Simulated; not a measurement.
# HfBBr: what a guessed cell relaxes into

Aim: relax a trial structure of HfBBr and see where it ends.

Program: an electronic-structure code. Level of theory: DFT PBE, scalar-relativistic, plane waves, PAW. These are calculated values, not measurements.

## (1) Starting point

It takes space group R3m (No. 160, trigonal). The conventional cell has a = 3.310 Å, b = 3.310 Å, c = 11.181 Å, α = 90.00°, β = 90.00°, γ = 120.00°. Hf (site symmetry 3m) is surrounded by 3 B at 1.95 Å and 4 Br at 2.35 Å. B (site symmetry 3m) is surrounded by 1 Br at 1.75 Å and 3 Hf at 1.95 Å. Around Br (site symmetry 3m) lie 1 B at 1.75 Å and 4 Hf at 2.35 Å.

Coordinates:

```cif
data_structure
_symmetry_space_group_name_H-M 'R3m:H'
_symmetry_Int_Tables_number 160
_cell_length_a 3.3096
_cell_length_b 3.3096
_cell_length_c 11.1810
_cell_angle_alpha 90.000
_cell_angle_beta 90.000
_cell_angle_gamma 120.000
_cell_volume 106.06
loop_
_atom_site_label
_atom_site_type_symbol
_atom_site_symmetry_multiplicity
_atom_site_Wyckoff_symbol
_atom_site_fract_x
_atom_site_fract_y
_atom_site_fract_z
_atom_site_occupancy
Hf1 Hf 3 a 0.00000 0.00000 0.21048 1
B1 B 3 a 0.66667 0.33333 0.17643 1
Br1 Br 3 a 0.00000 0.00000 0.00000 1
```

The cell is invented: close-packed anion layers stacked A|B, with sites between them filled layer by layer (R3m, No. 160). Its size is a rough estimate.

## (2) The guess as it stands, on a coarse mesh

input.yaml

```yaml
crystal:
  lattice:
    - [1.65481005, 0.95540503, 3.72699004]
    - [-1.65481005, 0.95540503, 3.72699004]
    - [0.0, -1.91081006, 3.72699004]
  atoms:
    - { symbol: Hf, position: [0.78952393, 0.78952393, 0.78952393] }
    - { symbol: B, position: [0.15690034, 0.15690034, 0.15690034] }
    - { symbol: Br, position: [0.0, 0.0, 0.0] }
basis:
  ecutwfc: 420
kpoints:
  mp_grid: { grid: [6, 6, 6] }
hamiltonian:
  xc: pbe
scf:
  occupations: { method: gaussian, width: 0.1 }
  lower_state_search: "off"
output:
  forces: true
  stress: true
  eigenvalues: true
```

Command:

```sh
> dft run input.yaml --threads 1 --pin off --max-ram 2048MiB --backend cpu --events-out ev --progress --plain --runs-dir out
```

Log, shortened:

```text
Warning: RAYON_NUM_THREADS=1 ignored (pool sized by the plan → 1); use --threads N
[...]
Pseudopotentials: kind: paw
Pseudopotential: Hf, paw, valence charge 26, recommended cutoff 420 eV (normal), Hf.paw
Pseudopotential: B, paw, valence charge 3, recommended cutoff 420 eV (normal), B.paw
Pseudopotential: Br, paw, valence charge 7, recommended cutoff 420 eV (normal), Br.paw
Functional definition: PBE
[...]
Crystal: 3 atoms, lattice volume = 35.355 Å³
Basis set: ecut = 420 eV, 679 PW (Γ), exchange–correlation on 60×60×60 points (8 copies of the dense FFT grid, shifted against one another)
Bands: 22, of which v1, the nominal top of the filled ones, is band 18 counted from 1 (17 counted from 0)
Symmetry: 6 space group operations
Space group: R3m (ITA 160), of the structure as read, at distance tolerance 3.3e-5 Å
k-points: 32 of 216 (time reversal used)
[...]
SCF iter   1: F=—  HF=-18652.269461 eV  |F-HF|=—  |Δ(HF+E_count)|=         —  Δρ=1.52e-2  dr2=3.95e-2  ethr=1.77e-3  ⟨swp⟩=6.0  Hψ=3542  notcnv=0
[...]
SCF iter   7: F=-18652.267022 eV  HF=-18652.267022 eV  |F-HF|=3.42e-8  |Δ(HF+E_count)|=   1.99e-7  Δρ=1.41e-5  dr2=5.75e-8  ethr=2.78e-10  ⟨swp⟩=4.2  Hψ=3739  notcnv=0
[...]
SCF converged after 7 iterations
Free energy (F): -18652.267022 eV
[...]
E sigma→0 (E₀):  -18652.265813 eV
Entropy (-TS):   -0.002417 eV (-0.806 meV/atom)
Fermi energy:    21.246760 eV
[...]
--- Forces (eV/Å), atoms counted from 1 ---
  atom   1  Hf     0.00000000     0.00000000    -0.60415525
  atom   2  B      0.00000000     0.00000000     8.49278125
  atom   3  Br     0.00000000     0.00000000    -7.88828648
[...]
--- Stress (GPa, compression-positive) ---
      121.876823       0.000000       0.000000
        0.000000     121.876823      -0.000000
        0.000000      -0.000000     156.400763
  P = ⅓ Tr σ = 133.3848 GPa (1333.848 kbar)
--- Band table (eV; the first three rows and the last of 32) ---
  k-point 0: bands = ["-39.5850", "-9.0363", "-8.6026", "-8.6026", "0.1761", "9.6584", "10.4677", "10.4677", "10.4862", "10.5452", "10.5452", "10.6239", "10.9659", "14.2847", "14.2847", "16.2990", "18.5969", "18.5969", "24.5232", "25.0427", "25.0427", "27.4125"]
[...]
```

It took 3.7 s on 1 thread of Arm Neoverse V1, shared host; peak memory 0.32 GiB.

Read-out: pressure 133.4 GPa, largest force 8.49 eV/Å, gap on this mesh none (metal). A guess like this is first relaxed loosely on the coarse mesh.

## (3) Rough relaxation on the coarse mesh

input.yaml, as its differences from that of step 2:

```diff
@@ -22 +22,6 @@
   eigenvalues: true
+relax:
+  adjacent_minimum: "off"
+  f_tol: 0.04
+  max_steps: 70
+  cell: { stress_tol: 0.4 }
```

Command:

```sh
> dft run input.yaml --threads 1 --pin off --max-ram 2048MiB --backend cpu --events-out ev --progress --plain --runs-dir out
```

Log:

```text
Warning: RAYON_NUM_THREADS=1 ignored (pool sized by the plan → 1); use --threads N
Engine: dft, aarch64-unknown-linux-gnu
Pseudopotentials: kind: paw
Pseudopotential: Hf, paw, valence charge 26, recommended cutoff 420 eV (normal), Hf.paw
Pseudopotential: B, paw, valence charge 3, recommended cutoff 420 eV (normal), B.paw
Pseudopotential: Br, paw, valence charge 7, recommended cutoff 420 eV (normal), Br.paw
Functional definition: PBE
  parameter kappa = 0.804
  parameter beta = 0.06672455060314922
  exchange = pbe_x(kappa = kappa, mu = beta*pi^2/3)
  correlation = pbe_c(beta = beta)
Crystal: 3 atoms, lattice volume = 35.355 Å³
Basis set: ecut = 420 eV, 679 PW (Γ), exchange–correlation on 60×60×60 points (8 copies of the dense FFT grid, shifted against one another)
Bands: 22, of which v1, the nominal top of the filled ones, is band 18 counted from 1 (17 counted from 0)
Symmetry: 6 space group operations
Space group: R3m (ITA 160), of the structure as read, at distance tolerance 3.3e-5 Å
k-points: 32 of 216 (time reversal used)
Non-local potential: Hf, projectors of the file, l = 0: 3, l = 1: 2, l = 2: 2, l = 3: 3
Non-local potential: B, projectors of the file, l = 0: 2, l = 1: 2, l = 2: 1
Non-local potential: Br, projectors of the file, l = 0: 2, l = 1: 2, l = 2: 2
PAW form: soft (Blöchl's): semilocal exchange-correlation on the pseudo side does not see the compensation charge
PAW one-centre angular grid: Hf, 590 points (default); XC on 64 Gauss nodes
PAW one-centre angular grid: B, 110 points (default); XC on 64 Gauss nodes
PAW one-centre angular grid: Br, 110 points (default); XC on 64 Gauss nodes
Initial density: superposition of atomic densities (neutral atoms: chi_scale 0, normalization atom), corrected by the library's trained network
Initial wavefunctions: pseudopotential atomic-orbital guess
Functional: x = pbe(κ = 0.804, μ = 0.2195149727645171), c = pbe(β = 0.06672455060314922)
SCF iter   1: F=—  HF=-18652.269461 eV  |F-HF|=—  |Δ(HF+E_count)|=         —  Δρ=1.52e-2  dr2=3.95e-2  ethr=1.77e-3  ⟨swp⟩=6.0  Hψ=3542  notcnv=0
preconditioner: auto → none  [insulator: Δε(μ)=0.171 eV  Ē_g=16.790 eV  σ=0.100 eV  W_gap=0.71  n_scr=14 (ndim 8)  ℏωp=36.4 eV  f_vac=0.000  D(μ)=0.35/eV (n_scr^D=0)  ε∞_Penn≈5.7]
SCF iter   2: F=—  HF=-18652.262912 eV  |F-HF|=—  |Δ(HF+E_count)|=   6.55e-3  Δρ=6.26e-3  dr2=5.51e-3  ethr=1.10e-4  ⟨swp⟩=2.3  Hψ=1639  notcnv=0
SCF iter   3: F=—  HF=-18652.267414 eV  |F-HF|=—  |Δ(HF+E_count)|=   4.50e-3  Δρ=2.05e-3  dr2=1.56e-3  ethr=1.53e-5  ⟨swp⟩=2.1  Hψ=1189  notcnv=0
SCF iter   4: F=—  HF=-18652.267013 eV  |F-HF|=—  |Δ(HF+E_count)|=   4.00e-4  Δρ=7.08e-4  dr2=9.66e-5  ethr=4.32e-6  ⟨swp⟩=2.0  Hψ=1282  notcnv=0
SCF iter   5: F=—  HF=-18652.267017 eV  |F-HF|=—  |Δ(HF+E_count)|=   3.72e-6  Δρ=1.99e-4  dr2=5.06e-6  ethr=2.68e-7  ⟨swp⟩=3.1  Hψ=1458  notcnv=0
SCF iter   6: F=—  HF=-18652.267022 eV  |F-HF|=—  |Δ(HF+E_count)|=   4.72e-6  Δρ=6.51e-5  dr2=9.51e-7  ethr=1.41e-8  ⟨swp⟩=2.1  Hψ=1284  notcnv=0
SCF iter   7: F=-18652.267022 eV  HF=-18652.267022 eV  |F-HF|=3.42e-8  |Δ(HF+E_count)|=   1.99e-7  Δρ=1.41e-5  dr2=5.75e-8  ethr=2.78e-10  ⟨swp⟩=4.3  Hψ=3750  notcnv=0
SCF 1 converged in 7 iterations: F = -18652.267022 eV  dr2 = 5.75e-8
relax step   1: F+E_penalty+E_count = -18652.26702197 eV  Δ(F+E_penalty+E_count) = +0.000e0 eV  max|allowed force component| = 8.493e0 eV/Å  Δτ_max = 0.0000 Å  P = +133.385 GPa  Ω = 35.355 Å³  (7 SCF iters, dr2 threshold 1.00e-7 eV, accepted)
Crystal: 3 atoms, lattice volume = 40.767 Å³
Basis set: ecut = 420 eV, 787 PW (Γ), exchange–correlation on 60×60×60 points (8 copies of the dense FFT grid, shifted against one another)
Initial density: handed on by an earlier stage of this run
Initial wavefunctions: those handed on with the density
iter 1 solved again at ethr=2.11e-3 eV; its pass at ethr=3.10e-3 eV (dr2=7.61e-1 eV) is discarded
SCF iter   1: F=—  HF=-18656.127774 eV  |F-HF|=—  |Δ(HF+E_count)|=         —  Δρ=2.82e-2  dr2=7.63e-1  ethr=2.11e-3  ⟨swp⟩=1.0  Hψ=4719  notcnv=0
preconditioner: auto → Kerker (q_TF=auto, 2.672 Å⁻¹)  [metal: Δε(μ)=0.044 eV  Ē_g=16.156 eV  σ=0.100 eV  W_gap=0.24  n_scr=14 (ndim 8)  ℏωp=33.9 eV  f_vac=0.008  D(μ)=1.41/eV (n_scr^D=14)]
SCF iter   2: F=—  HF=-18655.969766 eV  |F-HF|=—  |Δ(HF+E_count)|=   1.58e-1  Δρ=1.65e-2  dr2=2.93e-1  ethr=2.11e-3  ⟨swp⟩=2.0  Hψ=827  notcnv=0
SCF iter   3: F=—  HF=-18655.887059 eV  |F-HF|=—  |Δ(HF+E_count)|=   8.27e-2  Δρ=4.75e-3  dr2=1.30e-2  ethr=8.14e-4  ⟨swp⟩=2.0  Hψ=1193  notcnv=0
SCF iter   4: F=—  HF=-18655.890835 eV  |F-HF|=—  |Δ(HF+E_count)|=   3.78e-3  Δρ=3.00e-3  dr2=3.93e-3  ethr=3.62e-5  ⟨swp⟩=2.1  Hψ=1314  notcnv=0
SCF iter   5: F=—  HF=-18655.887425 eV  |F-HF|=—  |Δ(HF+E_count)|=   3.41e-3  Δρ=1.18e-3  dr2=8.91e-4  ethr=1.09e-5  ⟨swp⟩=2.0  Hψ=1290  notcnv=0
SCF iter   6: F=—  HF=-18655.887538 eV  |F-HF|=—  |Δ(HF+E_count)|=   1.13e-4  Δρ=5.47e-4  dr2=1.55e-4  ethr=2.48e-6  ⟨swp⟩=2.1  Hψ=1131  notcnv=0
SCF iter   7: F=—  HF=-18655.887519 eV  |F-HF|=—  |Δ(HF+E_count)|=   1.84e-5  Δρ=1.03e-4  dr2=4.22e-6  ethr=4.31e-7  ⟨swp⟩=2.0  Hψ=1152  notcnv=0
SCF iter   8: F=-18655.887522 eV  HF=-18655.887522 eV  |F-HF|=6.87e-8  |Δ(HF+E_count)|=   3.05e-6  Δρ=2.60e-5  dr2=2.91e-7  ethr=8.33e-10  ⟨swp⟩=7.0  Hψ=4900  notcnv=0
SCF 2 converged in 8 iterations: F = -18655.887522 eV  dr2 = 2.91e-7
relax step   2: F+E_penalty+E_count = -18655.88752233 eV  Δ(F+E_penalty+E_count) = -3.621e0 eV  max|allowed force component| = 5.209e0 eV/Å  Δτ_max = 0.0214 Å  P = +72.484 GPa  Ω = 40.767 Å³  energy of the carried Pulay correction = -5.633e-3 eV  (8 SCF iters, dr2 threshold 3.00e-7 eV, accepted)
Crystal: 3 atoms, lattice volume = 45.975 Å³
Basis set: ecut = 420 eV, 907 PW (Γ), exchange–correlation on 60×60×60 points (8 copies of the dense FFT grid, shifted against one another)
iter 1 solved again at ethr=1.93e-3 eV; its pass at ethr=3.10e-3 eV (dr2=6.96e-1 eV) is discarded
SCF iter   1: F=—  HF=-18658.251456 eV  |F-HF|=—  |Δ(HF+E_count)|=         —  Δρ=2.53e-2  dr2=6.97e-1  ethr=1.93e-3  ⟨swp⟩=1.0  Hψ=4569  notcnv=0
preconditioner: auto → LDOS  [metal: Δε(μ)=0.033 eV  Ē_g=15.760 eV  σ=0.100 eV  W_gap=0.18  n_scr=14 (ndim 8)  ℏωp=31.9 eV  f_vac=0.011  D(μ)=2.15/eV (n_scr^D=20)  β→1.0]
SCF iter   2: F=—  HF=-18658.055355 eV  |F-HF|=—  |Δ(HF+E_count)|=   1.96e-1  Δρ=1.43e-2  dr2=1.17e-1  ethr=1.93e-3  ⟨swp⟩=2.8  Hψ=1226  notcnv=0
preconditioner: auto → none  [insulator: Δε(μ)=0.108 eV  Ē_g=15.938 eV  σ=0.100 eV  W_gap=0.55  n_scr=14 (ndim 8)  ℏωp=31.9 eV  f_vac=0.001  D(μ)=0.73/eV (n_scr^D=2)  ε∞_Penn≈5.0  β→0.5]
SCF iter   3: F=—  HF=-18658.048453 eV  |F-HF|=—  |Δ(HF+E_count)|=   6.90e-3  Δρ=7.24e-3  dr2=4.98e-2  ethr=3.24e-4  ⟨swp⟩=2.1  Hψ=1294  notcnv=0
SCF iter   4: F=—  HF=-18658.035511 eV  |F-HF|=—  |Δ(HF+E_count)|=   1.29e-2  Δρ=2.60e-3  dr2=2.36e-3  ethr=1.38e-4  ⟨swp⟩=2.8  Hψ=1299  notcnv=0
SCF iter   5: F=—  HF=-18658.035943 eV  |F-HF|=—  |Δ(HF+E_count)|=   4.32e-4  Δρ=7.65e-4  dr2=1.91e-4  ethr=6.57e-6  ⟨swp⟩=2.0  Hψ=1201  notcnv=0
SCF iter   6: F=—  HF=-18658.036001 eV  |F-HF|=—  |Δ(HF+E_count)|=   5.86e-5  Δρ=2.71e-4  dr2=1.41e-5  ethr=5.31e-7  ⟨swp⟩=2.0  Hψ=1248  notcnv=0
SCF iter   7: F=—  HF=-18658.036015 eV  |F-HF|=—  |Δ(HF+E_count)|=   1.39e-5  Δρ=6.13e-5  dr2=5.75e-7  ethr=3.93e-8  ⟨swp⟩=2.2  Hψ=1287  notcnv=0
SCF iter   8: F=-18658.036016 eV  HF=-18658.036016 eV  |F-HF|=1.07e-8  |Δ(HF+E_count)|=   8.71e-7  Δρ=9.75e-6  dr2=1.85e-8  ethr=8.33e-10  ⟨swp⟩=7.0  Hψ=3771  notcnv=0
SCF 3 converged in 8 iterations: F = -18658.036016 eV  dr2 = 1.85e-8
relax step   3: F+E_penalty+E_count = -18658.03601596 eV  Δ(F+E_penalty+E_count) = -2.148e0 eV  max|allowed force component| = 2.277e0 eV/Å  Δτ_max = 0.0666 Å  P = +36.514 GPa  Ω = 45.975 Å³  energy of the carried Pulay correction = -1.035e-2 eV  (8 SCF iters, dr2 threshold 3.00e-7 eV, accepted)
[... from here on, the SCF cycles and remarks between the steps are left out ...]
relax step   4: F+E_penalty+E_count = -18658.95937854 eV  Δ(F+E_penalty+E_count) = -9.234e-1 eV  max|allowed force component| = 1.067e0 eV/Å  Δτ_max = 0.0413 Å  P = +17.430 GPa  Ω = 50.518 Å³  energy of the carried Pulay correction = -1.401e-2 eV  (8 SCF iters, dr2 threshold 3.00e-7 eV, accepted)
relax step   5: F+E_penalty+E_count = -18659.33539519 eV  Δ(F+E_penalty+E_count) = -3.760e-1 eV  max|allowed force component| = 4.102e-1 eV/Å  Δτ_max = 0.0278 Å  P = +7.049 GPa  Ω = 54.038 Å³  energy of the carried Pulay correction = -1.659e-2 eV  (8 SCF iters, dr2 threshold 3.00e-7 eV, accepted)
relax step   6: F+E_penalty+E_count = -18659.47284083 eV  Δ(F+E_penalty+E_count) = -1.374e-1 eV  max|allowed force component| = 1.635e-2 eV/Å  Δτ_max = 0.0239 Å  P = +1.417 GPa  Ω = 56.322 Å³  energy of the carried Pulay correction = -1.817e-2 eV  (7 SCF iters, dr2 threshold 3.00e-7 eV, accepted)
relax step   7: F+E_penalty+E_count = -18659.49126654 eV  Δ(F+E_penalty+E_count) = -1.843e-2 eV  max|allowed force component| = 1.026e-1 eV/Å  Δτ_max = 0.0133 Å  P = -0.122 GPa  Ω = 56.798 Å³  energy of the carried Pulay correction = -1.849e-2 eV  (7 SCF iters, dr2 threshold 3.00e-7 eV, accepted)
relax step   8: F+E_penalty+E_count = -18659.49203757 eV  Δ(F+E_penalty+E_count) = -7.710e-4 eV  max|allowed force component| = 6.562e-2 eV/Å  Δτ_max = 0.0048 Å  P = -0.037 GPa  Ω = 56.830 Å³  energy of the carried Pulay correction = -1.851e-2 eV  (5 SCF iters, dr2 threshold 3.00e-7 eV, accepted)
relax step   9: F+E_penalty+E_count = -18659.49230041 eV  Δ(F+E_penalty+E_count) = -2.628e-4 eV  max|allowed force component| = 2.045e-2 eV/Å  Δτ_max = 0.0040 Å  P = +0.015 GPa  Ω = 56.772 Å³  energy of the carried Pulay correction = -1.847e-2 eV  (5 SCF iters, dr2 threshold 2.69e-7 eV, accepted)
relax step  10: F+E_penalty+E_count = -18659.66006814 eV  Δ(F+E_penalty+E_count) = -1.678e-1 eV  max|allowed force component| = 3.008e-2 eV/Å  Δτ_max = 0.0000 Å  P = +3.788 GPa  Ω = 56.772 Å³  stress off target by 6.50e0 GPa  SCF on the basis re-selected at this cell (its energy is not comparable with the rows above)  (8 SCF iters)
relax step  11: F+E_penalty+E_count = -18659.70491846 eV  Δ(F+E_penalty+E_count) = -4.485e-2 eV  max|allowed force component| = 4.784e-2 eV/Å  Δτ_max = 0.0140 Å  P = +1.840 GPa  Ω = 58.589 Å³  energy of the carried Pulay correction = -7.239e-4 eV  (7 SCF iters, dr2 threshold 3.00e-7 eV, accepted)
relax step  12: F+E_penalty+E_count = -18659.72141026 eV  Δ(F+E_penalty+E_count) = -1.649e-2 eV  max|allowed force component| = 6.335e-2 eV/Å  Δτ_max = 0.0332 Å  P = -0.199 GPa  Ω = 61.349 Å³  energy of the carried Pulay correction = -2.068e-3 eV  (8 SCF iters, dr2 threshold 3.00e-7 eV, accepted)
relax step  13: F+E_penalty+E_count = -18659.72228264 eV  Δ(F+E_penalty+E_count) = -8.724e-4 eV  max|allowed force component| = 1.790e-2 eV/Å  Δτ_max = 0.0070 Å  P = -0.020 GPa  Ω = 61.046 Å³  energy of the carried Pulay correction = -1.934e-3 eV  (7 SCF iters, dr2 threshold 3.00e-7 eV, accepted)
Basis set: ecut = 420 eV, 1175 PW (Γ), exchange–correlation on 80×80×80 points (8 copies of the dense FFT grid, shifted against one another)
iter 1 solved again at ethr=7.85e-8 eV; its pass at ethr=3.10e-3 eV (dr2=2.82e-5 eV) is discarded
SCF iter   1: F=—  HF=-18659.724146 eV  |F-HF|=—  |Δ(HF+E_count)|=         —  Δρ=1.06e-4  dr2=1.22e-6  ethr=7.85e-8  ⟨swp⟩=4.1  Hψ=5227  notcnv=0
preconditioner: auto → LDOS  [metal: Δε(μ)=0.035 eV  Ē_g=11.241 eV  σ=0.100 eV  W_gap=0.20  n_scr=14 (ndim 8)  ℏωp=25.1 eV  f_vac=0.013  D(μ)=2.01/eV (n_scr^D=14)  β→1.0]
SCF iter   2: F=—  HF=-18659.724159 eV  |F-HF|=—  |Δ(HF+E_count)|=   1.27e-5  Δρ=5.53e-5  dr2=1.37e-6  ethr=3.39e-9  ⟨swp⟩=2.2  Hψ=1304  notcnv=0
SCF iter   3: F=—  HF=-18659.724156 eV  |F-HF|=—  |Δ(HF+E_count)|=   2.69e-6  Δρ=1.41e-5  dr2=1.06e-7  ethr=3.39e-9  ⟨swp⟩=2.1  Hψ=1287  notcnv=0
SCF iter   4: F=—  HF=-18659.724156 eV  |F-HF|=—  |Δ(HF+E_count)|=   1.04e-7  Δρ=2.10e-6  dr2=2.41e-9  ethr=2.95e-10  ⟨swp⟩=2.0  Hψ=1284  notcnv=0
SCF iter   5: F=-18659.724156 eV  HF=-18659.724156 eV  |F-HF|=2.51e-10  |Δ(HF+E_count)|=  6.95e-10  Δρ=6.96e-7  dr2=3.42e-10  ethr=5.33e-12  ⟨swp⟩=6.4  Hψ=3201  notcnv=0
SCF 14 converged in 5 iterations: F = -18659.724156 eV  dr2 = 3.42e-10
relax step  14: F+E_penalty+E_count = -18659.72415574 eV  Δ(F+E_penalty+E_count) = -1.873e-3 eV  max|allowed force component| = 1.710e-2 eV/Å  Δτ_max = 0.0000 Å  P = -0.032 GPa  Ω = 61.046 Å³  stress off target by 1.52e-1 GPa  SCF on the basis re-selected at this cell (its energy is not comparable with the rows above)  (5 SCF iters)
basis re-selected at this cell: Δ(F+E_penalty+E_count) = -1.873e-3 eV, ΔP = -0.012 GPa vs the last step (what re-selecting the basis moved, of the pressure what is left beyond the Pulay correction that the steps carried, after the strain that the cell walked since its last selection, with what the two solves' SCF thresholds leave and, on support functions, any second-order correction that the steps lacked; it is no measure of the basis error at this ecutwfc). The dense FFT grid was sized anew with the basis: this SCF ran on 40×40×40 points, the steps before it on 36×36×36, so part of this shift can come from that change (see relax.cell in the input reference). This SCF's stress stands 1.52e-1 GPa from its target on what of the cell is left free (relax.cell.stress_tol is 4.00e-1 GPa) and its largest allowed force component is 1.71e-2 eV/Å (relax.f_tol is 4.00e-2 eV/Å): within both
SCF converged after 5 iterations
Free energy (F): -18659.724156 eV
Harris-Foulkes:  -18659.724156 eV  (|F-HF|=2.51e-10)
Internal energy: -18659.714107 eV  (E = F + TS)
E sigma→0 (E₀):  -18659.719131 eV
Entropy (-TS):   -0.010049 eV (-3.350 meV/atom)
Fermi energy:    10.812508 eV
--- Per-component energies (eV) ---
  E_band       = -163.796672
  E_kinetic    = 599.709113
  E_local      = -7330.688321  (includes V_loc(G=0)·N_el)
  E_nonlocal   = -1160.356537
  E_hartree    = 3361.116959
  E_xc         = -593.951349
  E_vxc        = -404.455061  (∫ρ·V_xc dr)
  E_paw        = -9252.417306  (= ΣΔE_a)
  E_vpaw       = 1409.759554  (= ΣTr[D̂ρ^β])
  E_aug_tail   = -0.000004  (compensation charges beyond the density's cutoff)
  E_ewald      = -4283.126662
  E_smearing   = -0.010049  (= −TS)
  E_closure    = -0.000000  (closes the sum)
  Σ components = -18659.724156   (vs F -18659.724156, Δ=0.00e0)
--- Forces (eV/Å), atoms counted from 1 ---
  atom   1  Hf    -0.00000000     0.00000000    -0.01712702
  atom   2  B      0.00000000    -0.00000000     0.01373701
  atom   3  Br    -0.00000000     0.00000000     0.00332049
  max |Σ_I F_I| component: 6.95e-5 eV/Å
--- Stress (GPa, compression-positive) ---
       -0.123701       0.000000      -0.000000
        0.000000      -0.123701       0.000000
       -0.000000      -0.000000       0.151995
  P = ⅓ Tr σ = -0.0318 GPa (-0.318 kbar)
--- Band table (eV; the first three rows and the last of 32) ---
  k-point 0: bands = ["-51.1022", "-20.0125", "-19.6378", "-19.6378", "-6.1924", "-1.1423", "-1.1158", "-1.1158", "-1.0755", "-1.0755", "-1.0308", "-0.9907", "3.6585", "5.2209", "7.1444", "7.1444", "9.6163", "9.6163", "11.8549", "13.7889", "13.7889", "14.5606"]
  k-point 1: bands = ["-51.1012", "-20.0082", "-19.6722", "-19.6463", "-6.0798", "-1.1406", "-1.1192", "-1.1163", "-1.0754", "-1.0734", "-1.0246", "-0.9953", "3.8581", "5.2608", "6.6074", "7.0065", "9.3068", "9.8465", "12.2238", "13.4747", "13.9659", "14.4908"]
  k-point 2: bands = ["-51.0993", "-19.9994", "-19.7402", "-19.6632", "-5.8455", "-1.1375", "-1.1244", "-1.1174", "-1.0748", "-1.0692", "-1.0130", "-1.0042", "4.2572", "4.9712", "6.1488", "6.7052", "9.0988", "10.5460", "12.2178", "12.5625", "14.2707", "14.7231"]
  k-point 31: bands = ["-51.1022", "-20.0180", "-19.6379", "-19.6379", "-6.0648", "-1.1463", "-1.1167", "-1.1167", "-1.0751", "-1.0751", "-1.0340", "-0.9907", "2.2932", "7.1573", "7.1573", "7.8897", "9.8726", "9.8726", "10.2052", "13.0341", "13.0556", "13.0556"]
--- Relaxed structure (12 steps of the walk, 12 accepted, 2 SCFs on fresh bases) ---
  F+E_penalty+E_count = -18659.72415574 eV   max|allowed force component| = 1.710e-2 eV/Å   (the final SCF, on the basis selected at the relaxed cell)
  cell:  # Å, volume = 61.0456 Å³
    - [1.876705688270068, 1.0835165343124258, 5.003469850152016]
    - [-1.876705688270068, 1.0835165343124258, 5.003469850152016]
    - [-2.475546027562583e-33, -2.1670330686248516, 5.003469850152016]
  atoms:
    - { symbol: Hf, position: [0.7872651416432298, 0.7872651416432298, 0.7872651416432298] }
    - { symbol: B, position: [0.16880918044256832, 0.16880918044256832, 0.16880918044256832] }
    - { symbol: Br, position: [-0.009650052085798196, -0.009650052085798196, -0.009650052085798196] }
```

Run time: 64 s. Hardware: 1 thread of Arm Neoverse V1, shared host; peak memory 0.41 GiB.

Relaxation path:

| step | energy from step 1 (eV/cell) | largest force component (eV/Å) | pressure (GPa) | volume (Å³) |
| --- | --- | --- | --- | --- |
| 1 | 0.0000 | 8.4927 | 133.38 | 35.35 |
| 2 | -3.6205 | 5.2090 | 72.48 | 40.77 |
| 3 | -5.7690 | 2.2767 | 36.51 | 45.97 |
| 4 | -6.6924 | 1.0675 | 17.43 | 50.52 |
| 5 | -7.0684 | 0.4102 | 7.05 | 54.04 |
| 6 | -7.2058 | 0.0163 | 1.42 | 56.32 |
| 7 | -7.2242 | 0.1026 | -0.12 | 56.80 |
| 8 | -7.2250 | 0.0656 | -0.04 | 56.83 |
| 9 | -7.2253 | 0.0205 | 0.02 | 56.77 |
| 10 | -7.3930 | 0.0301 | 3.79 | 56.77 |
| 11 | -7.4379 | 0.0478 | 1.84 | 58.59 |
| 12 | -7.4544 | 0.0633 | -0.20 | 61.35 |
| 13 | -7.4553 | 0.0179 | -0.02 | 61.05 |
| 14 | -7.4571 | 0.0171 | -0.03 | 61.05 |

Step 1 is the start. Steps 10, 14 each repeat the geometry before them on a plane-wave basis chosen anew, so the energy can jump there without any move.

Lengths and angles in the start's conventional setting:

|  | before | after | change |
| --- | --- | --- | --- |
| a (Å) | 3.310 | 3.753 | +13.4 % |
| b (Å) | 3.310 | 3.753 | +13.4 % |
| c (Å) | 11.181 | 15.010 | +34.2 % |
| volume (Å³/atom) | 11.78 | 20.35 | +72.7 % |
| shortest distance (Å) | 1.754 | 2.285 | +30.2 % |
| space group (0.01 Å) | R3m | R3m | same |

The run keeps the 6 symmetry operations of the start, so it could not have lowered the symmetry.

[end of part 1 of 2]
